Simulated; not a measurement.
A first try at a single point in a Gaussian basis of CH5AlBF, SMILES C[BH][AlH][F], using the program, Python API.

Contents of `ch5albf.xyz`:
```text
9

C    -0.67610    1.00500    0.60510
B     0.60390    0.39470    0.02990
Al    0.54540   -1.51020   -0.77290
F    -0.89070   -2.42830   -0.81290
H    -1.47740    1.10430   -0.23520
H    -1.12220    0.44370    1.42030
H    -0.48170    2.07240    0.97560
H     1.66110    1.01840    0.05460
H     1.92620   -2.14630   -1.28170
```

The script, `ch5albf.py`:
```python
'''Electronic structure of the CH5AlBF molecule.'''

from pathlib import Path

import dft as az
import numpy as np

system = az.Crystal.molecule_from_extxyz('ch5albf.xyz')

base = (
    system.calculation()
    .basis(gaussian='pcseg-2')
    .correlation('mp2')
    .orbitals()
)
out = base.run(threads=1, pin='off', runs_dir='runs')
data = out.report

for key in ('converged', 'free_energy_ev', 'reference_energy_ev', 'n_frozen', 'n_occupied', 'n_virtual'):
    print(f'{key:22s} {data[key]}')

print('correlation energy', round(data['free_energy_ev'] - data['reference_energy_ev'], 5), 'eV')
cluster = data['correlation'].get('coupled_cluster')
if cluster:
    print('cycles', cluster['cycles'], ' T1 diagnostic', round(cluster['t1_diagnostic'], 4), ' largest double', round(cluster['largest_double'], 4))

symbols = [site.symbol for site in system.cartesian_sites]
print('forces (eV/A)')
for symbol, f in zip(symbols, data['forces_ev_ang']):
    print(f'  {symbol:2s} {f[0]:9.4f} {f[1]:9.4f} {f[2]:9.4f}')

charges = data['charge_distribution']
print('dipole moment', round(4.803205 * float(np.linalg.norm(charges['dipole_moment_e_ang'])), 3), 'D')
print('Mulliken:', [(s, round(q, 3)) for s, q in zip(symbols, charges['mulliken_charges_e'])])

lines = Path(data['orbitals_path']).read_text().splitlines()
field_of = lambda key: [line.split('=')[1].strip() for line in lines if line.startswith(key)]
orbitals = [(27.211386 * float(e), s, float(n)) for e, s, n in zip(field_of('Ene='), field_of('Spin='), field_of('Occup='))]
homo = max(e for e, _, n in orbitals if n > 0.5)
lumo = min(e for e, _, n in orbitals if n < 0.5)
print(f'HOMO {homo:.3f} eV, LUMO {lumo:.3f} eV, gap {lumo - homo:.3f} eV')
```

```console
$ python ch5albf.py
converged              True
free_energy_ev         -11088.831692698399
reference_energy_ev    -11072.663950310722
n_frozen               8
n_occupied             [11, 11]
n_virtual              [175, 175]
correlation energy -16.16774 eV
forces (eV/A)
Traceback (most recent call last):
  File "ch5albf.py", line 29, in <module>
    for symbol, f in zip(symbols, data['forces_ev_ang']):
                                  ~~~~^^^^^^^^^^^^^^^^^
KeyError: 'forces_ev_ang'
```

Find the fault and give the corrected script.

The fault: the script reads a product that it never asked for. The correction:

```diff
--- before
+++ after
@@ -13,2 +13,3 @@
     .correlation('mp2')
+    .forces()
     .orbitals()
```

The mended script runs so:

```console
$ python ch5albf.py
converged              True
free_energy_ev         -11088.831692698399
reference_energy_ev    -11072.663950310722
n_frozen               8
n_occupied             [11, 11]
n_virtual              [175, 175]
correlation energy -16.16774 eV
forces (eV/A)
  C    -1.0689    3.0784   -0.4899
  B     0.7499    0.3833    0.0173
  Al   -0.0346   -1.4259   -0.4309
  F     0.9618    0.6021   -0.0195
  H     1.2843   -0.3890    1.4734
  H    -0.1585   -0.2090   -0.1013
  H    -0.5733   -1.5156   -0.3793
  H    -0.6751   -0.3303   -0.0396
  H    -0.4856   -0.1940   -0.0302
dipole moment 1.838 D
Mulliken: [('C', -0.177), ('B', -0.031), ('Al', 1.006), ('F', -0.561), ('H', 0.042), ('H', 0.042), ('H', 0.037), ('H', -0.072), ('H', -0.285)]
HOMO -10.021 eV, LUMO 0.283 eV, gap 10.304 eV
```

Total energies depend on the basis set; only differences at equal settings carry meaning. The geometry is a force-field or estimated start, not a minimum of this method, and the basis set is short of its limit. Levels such as HOMO and LUMO are orbital energies: in Hartree-Fock the gap is too wide and the LUMO hangs on the basis. Inner cores stay frozen, so this is valence correlation. Wall time of the script: 13 s on 1 thread of Intel(R) Xeon(R) Platinum 8259CL CPU @ 2.50GHz (Skylake/Cascade Lake) (shared host), peak memory 0.59 GiB.
